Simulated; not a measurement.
**CH₅B + H₂: a complex and its separated parts**

Aim: how far the complex at one end of a reaction step lies below its separated, relaxed parts, level by level.

Computed with an electronic-structure code, Gaussian basis. Level: PBE0-D4/def2-TZVP structures, single points in def2-TZVPP, no counterpoise correction.

Levels: SPW92, PBE-D4, BLYP-D4, r2SCAN-D4, B97M-V, PBE0-D4, B3LYP-D4, r2SCAN0-D4, BHLYP-D4, CAM-B3LYP-D4, wB97X-V, wB97M-V, B2PLYP, PBE-QIDH, RPA on PBE, Hartree-Fock, MP2, CCSD, CCSD(T).

Correlated methods freeze the cores. B3LYP uses VWN-RPA correlation. B2PLYP carries no dispersion term here.

21 further runs of the same task are left out: 21 set aside as unsound or not needed.

### Step 1. Starting geometry

The complex: 9 atoms, charge 0, spin multiplicity 1.

Atoms are counted from 1 here; the program's logs count them from 0.

Bond lengths: B1–H3 1.202 Å, B1–H4 1.202 Å, B1–C6 1.598 Å, H2–H5 0.789 Å, C6–H7 1.093 Å, C6–H8 1.093 Å, C6–H9 1.095 Å. Angles: H3–B1–H4 116.5°, H3–B1–C6 117.6°, H4–B1–C6 117.6°, B1–C6–H7 114.6°, B1–C6–H8 114.6°, B1–C6–H9 105.5°, H7–C6–H8 108.6°, H7–C6–H9 106.5°, H8–C6–H9 106.5°.

Geometry (Å):

```mol
CH7B
  3D, bonds by distance, orders not assigned

  9  7  0  0  0  0  0  0  0  0999 V2000
   -0.3676   -0.2401   -0.5266 B   0  0
   -0.5128    1.0237   -1.3112 H   0  0
    0.1618   -0.7637   -1.4707 H   0  0
   -1.5645   -0.3351   -0.4609 H   0  0
   -0.0910    1.2199   -0.6734 H   0  0
    0.4473   -0.1953    0.8476 C   0  0
    0.0042    0.4407    1.6176 H   0  0
    1.5022    0.0688    0.7414 H   0  0
    0.4206   -1.2188    1.2363 H   0  0
  1  3  8  0
  1  4  8  0
  1  6  8  0
  2  5  8  0
  6  7  8  0
  6  8  8  0
  6  9  8  0
M  END
```

Its parts: CH₅B holds atoms 1, 3, 4, 6, 7, 8, 9; H₂ holds atoms 2, 5. Each part counts its atoms afresh in its own runs.

### Step 2. Relaxing CH₅B alone

relax-a/in.yaml

```yaml
crystal:
  periodic: [false, false, false]
  atoms:
    - {symbol: B, position_ang: [-0.367634, -0.240059, -0.526606]}
    - {symbol: H, position_ang: [0.161762, -0.763749, -1.470712]}
    - {symbol: H, position_ang: [-1.564496, -0.335123, -0.460948]}
    - {symbol: C, position_ang: [0.447282, -0.195295, 0.847550]}
    - {symbol: H, position_ang: [0.004212, 0.440722, 1.617620]}
    - {symbol: H, position_ang: [1.502184, 0.068805, 0.741395]}
    - {symbol: H, position_ang: [0.420581, -1.218772, 1.236321]}
basis:
  gaussian: {orbitals: def2-TZVP}
hamiltonian: {xc: pbe0, dispersion: d4}
relax: {f_tol: 0.005, max_steps: 200}
```

The command line of these runs was not kept.

The runs that follow: Relaxing H₂ alone; wB97M-V/def2-TZVPP; CCSD(T)/def2-TZVPP; Vibrations of CH₅B; Vibrations of H₂.

What does the calculation give? Wanted: complex less parts, CCSD(T)/def2-TZVPP; with zero-point energy; largest T1 diagnostic.

As calculated:

```
                              quantity         value
complex less parts, CCSD(T)/def2-TZVPP   +8.5 kJ/mol
                with zero-point energy  +29.5 kJ/mol
                 largest T1 diagnostic         0.009
```

At CCSD(T) the complex lies 8.5 kJ/mol above its parts. The functionals run from B97M-V, off by +1.1 kJ/mol, to SPW92, off by -57.2 kJ/mol, against CCSD(T). Mean unsigned error by rung: LDA 57.2, GGA 11.8, meta-GGA 6.6, hybrid 9.3, range-separated hybrid 2.7, double hybrid 7.1 kJ/mol. PBE-D4 gives a relative energy 21.8 kJ/mol too low, an error of 255 % of the reference. The complex's frequency run has imaginary modes: the structure is no minimum, so both the energy and the zero-point correction are in doubt. No counterpoise was applied, and triple zeta lacks some correlation, so the CCSD(T) reference has a basis error of its own, and close matches with it are partly luck.

Run times: 135 of the runs behind this (inputs of 2 to 9 atoms) needed 0.1 to 46 s of wall time each (median 1.1 s), on 2 threads (processor not recorded). For example: PBE-D4/def2-TZVPP (7 runs, 2 to 9 atoms), 0.16 to 1.1 s each; BHLYP-D4/def2-TZVPP (7 runs, 2 to 9 atoms), 0.15 to 1.5 s each; r2SCAN0-D4/def2-TZVPP (7 runs, 2 to 9 atoms), 0.46 to 1.8 s each; PBE0-D4/def2-TZVP relaxation (4 runs, 2 to 7 atoms), 0.4 to 8 s each; wB97X-V/def2-TZVPP (7 runs, 2 to 9 atoms), 0.25 to 3.1 s each; PBE0-D4/def2-TZVP vibrational analysis (7 runs, 2 to 9 atoms), 0.45 to 46 s each. This isn't a like-for-like benchmark. The program was a development build.
